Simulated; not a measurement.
Run this with the DFT code, driven from Python and show what comes out.

Script `opt_c2h7fsi.py`:
```python
"""Geometry optimisation of C2H7FSi."""

import dft as az
from ase import Atoms
import numpy as np

atoms = Atoms(["C", "C", "Si", "F", "H", "H", "H", "H", "H", "H", "H"], positions=[
    [-0.677, 1.1522, 0.2664],
    [-0.1862, -0.1761, 0.6372],
    [0.7949, -1.0349, -0.6851],
    [-0.0264, -1.2384, -1.9656],
    [-1.3847, 1.1286, -0.6345],
    [-1.3013, 1.6361, 1.083],
    [0.111, 1.8979, 0.02],
    [0.471, -0.0485, 1.5323],
    [-1.0211, -0.8018, 0.9533],
    [2.0067, -0.2119, -1.0256],
    [1.2785, -2.3602, -0.1609],
])
molecule = az.Crystal.molecule_from_ase(atoms)

job = (
    molecule.calculation()
    .basis(gaussian="def2-SVP")
    .functional("pbe0", dispersion="d4")
)
symbols = [site.symbol for site in molecule.cartesian_sites]
start = np.array([site.position_ang for site in molecule.cartesian_sites], dtype=float)
report = job.relax(force_tolerance=0.02).run().report
end = np.array(report["positions_ang"])

for key in ("converged", "free_energy_ev", "reference_energy_ev", "n_frozen", "n_occupied", "n_virtual"):
    print(f"{key:22s} {report[key]}")

print("bond        before    after (A)")
for i, j in [(0, 1), (0, 4), (0, 5), (0, 6), (1, 2), (1, 7), (1, 8), (2, 3), (2, 9), (2, 10)]:
    d0, d1 = (np.linalg.norm(xyz[i] - xyz[j]) for xyz in (start, end))
    print(f"{symbols[i]}{i}-{symbols[j]}{j}".ljust(10), f"{d0:8.4f} {d1:8.4f}")
with open("c2h7fsi_opt.xyz", "w") as handle:
    handle.write(f"{len(symbols)}\nrelaxed C2H7FSi\n")
    handle.writelines(f"{s:2s} {x:11.6f} {y:11.6f} {z:11.6f}\n" for s, (x, y, z) in zip(symbols, end))
```

`python opt_c2h7fsi.py` gives:
```text
converged              True
free_energy_ev         -12769.70463833807
reference_energy_ev    -12769.549112252935
n_frozen               0
n_occupied             [21, 21]
n_virtual              [74, 74]
bond        before    after (A)
C0-C1        1.4638   1.5272
C0-H4        1.1459   1.1009
C0-H5        1.1361   1.1009
C0-H6        1.1125   1.1018
C1-Si2       1.8570   1.8672
C1-H7        1.1178   1.1055
C1-H8        1.0902   1.1042
Si2-F3       1.5348   1.6318
Si2-H9       1.5039   1.4929
Si2-H10      1.5050   1.4920
```

`c2h7fsi_opt.xyz`, as written:
```text
11
relaxed C2H7FSi
C    -0.711504    1.198651    0.252062
C    -0.176052   -0.168706    0.671450
Si    0.838246   -1.026910   -0.640455
F    -0.084810   -1.227306   -1.971062
H    -1.350941    1.119095   -0.640547
H    -1.311430    1.663238    1.049732
H     0.106085    1.895410    0.007199
H     0.458726   -0.085612    1.572697
H    -1.003018   -0.844606    0.951629
H     2.016290   -0.202832   -1.042912
H     1.283808   -2.377422   -0.189291
```

Total energies depend on the basis set; only differences at equal settings carry meaning. The end point is the stationary point reached from this start; no frequency run checks that it is a minimum, and the basis set is modest. Total less reference energy is the dispersion correction. The whole script took 28 s on 1 thread of Arm Neoverse V2 (shared host), peak memory 0.26 GiB.

(Lines on the test bed's own set-up are left out of the output.)
